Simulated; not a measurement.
Task: a single point in a Gaussian basis of C₄H₈AlBr, SMILES [Br][Al]1[CH2]CC[CH2]1, with the program's Python interface. Give the script and its output. Settings: r2SCAN, def2-SVPD basis, multiplicity 1.

```yaml
atoms:
  - { symbol: Br, position_ang: [3.3097, 1.0414, 1.3845] }
  - { symbol: Al, position_ang: [1.0411, 0.3527, 1.3197] }
  - { symbol: C, position_ang: [-0.2806, 1.4135, 0.3254] }
  - { symbol: C, position_ang: [-1.1302, 0.3724, -0.4048] }
  - { symbol: C, position_ang: [-0.2689, -0.8319, -0.8120] }
  - { symbol: C, position_ang: [0.5782, -1.3033, 0.3703] }
  - { symbol: H, position_ang: [-0.9105, 2.0195, 1.0101] }
  - { symbol: H, position_ang: [0.2451, 2.0739, -0.3963] }
  - { symbol: H, position_ang: [-1.5998, 0.8273, -1.3033] }
  - { symbol: H, position_ang: [-1.9438, 0.0227, 0.2691] }
  - { symbol: H, position_ang: [0.4005, -0.5316, -1.6488] }
  - { symbol: H, position_ang: [-0.9163, -1.6609, -1.1699] }
  - { symbol: H, position_ang: [-0.0109, -1.9625, 1.0423] }
  - { symbol: H, position_ang: [1.4865, -1.8330, 0.0135] }
```

`run_energy.py`:
```python
"""Single point of C4H8AlBr."""

import dft as az

geometry_ang = [
    ("Br", (3.3097, 1.0414, 1.3845)),
    ("Al", (1.0411, 0.3527, 1.3197)),
    ("C", (-0.2806, 1.4135, 0.3254)),
    ("C", (-1.1302, 0.3724, -0.4048)),
    ("C", (-0.2689, -0.8319, -0.812)),
    ("C", (0.5782, -1.3033, 0.3703)),
    ("H", (-0.9105, 2.0195, 1.0101)),
    ("H", (0.2451, 2.0739, -0.3963)),
    ("H", (-1.5998, 0.8273, -1.3033)),
    ("H", (-1.9438, 0.0227, 0.2691)),
    ("H", (0.4005, -0.5316, -1.6488)),
    ("H", (-0.9163, -1.6609, -1.1699)),
    ("H", (-0.0109, -1.9625, 1.0423)),
    ("H", (1.4865, -1.833, 0.0135)),
]
geometry = az.Crystal.molecule()
for symbol, xyz in geometry_ang:
    geometry = geometry.atom(symbol, xyz)

model = geometry.calculation()
model = model.basis(gaussian="def2-SVPD").functional("r2SCAN")
model = model.accuracy("high")
outcome = model.run(threads=1)
rep = outcome.report

print(f"E = {rep['free_energy_ev']:.6f} eV = {rep['free_energy_ev'] / 27.211386246:.7f} Ha")
print("converged:", rep["converged"], " doubts:", rep["published_state_doubts"] or "none")

field = rep["mean_field"]
print("<S^2> =", round(abs(field["state"]["spin_squared"]), 4), " all-electron relativity setting:", field["relativity"])
print("passes:", field["passes"])
if "symmetry" in field:
    print("occupied orbitals by irrep:", field["symmetry"]["occupied"])
```

```console
$ python run_energy.py
E = -80906.352632 eV = -2973.2536189 Ha
converged: True  doubts: none
<S^2> = 0.0  all-electron relativity setting: none
passes: {'evaluations': 22, 'products': 12}
occupied orbitals by irrep: [{'A': 40}, {'A': 40}]
```

The settings weren't tested for convergence. The geometry is a force-field or estimated start, not a minimum of this method, and the basis set is short of its limit. Timing: 80 s on 1 thread of Arm Neoverse V2, on a shared host, peak memory 1.4 GiB.

(A comment or docstring line of the script was reworded after the run, the code is as it ran; lines on the test bed's own set-up are left out of the output.)
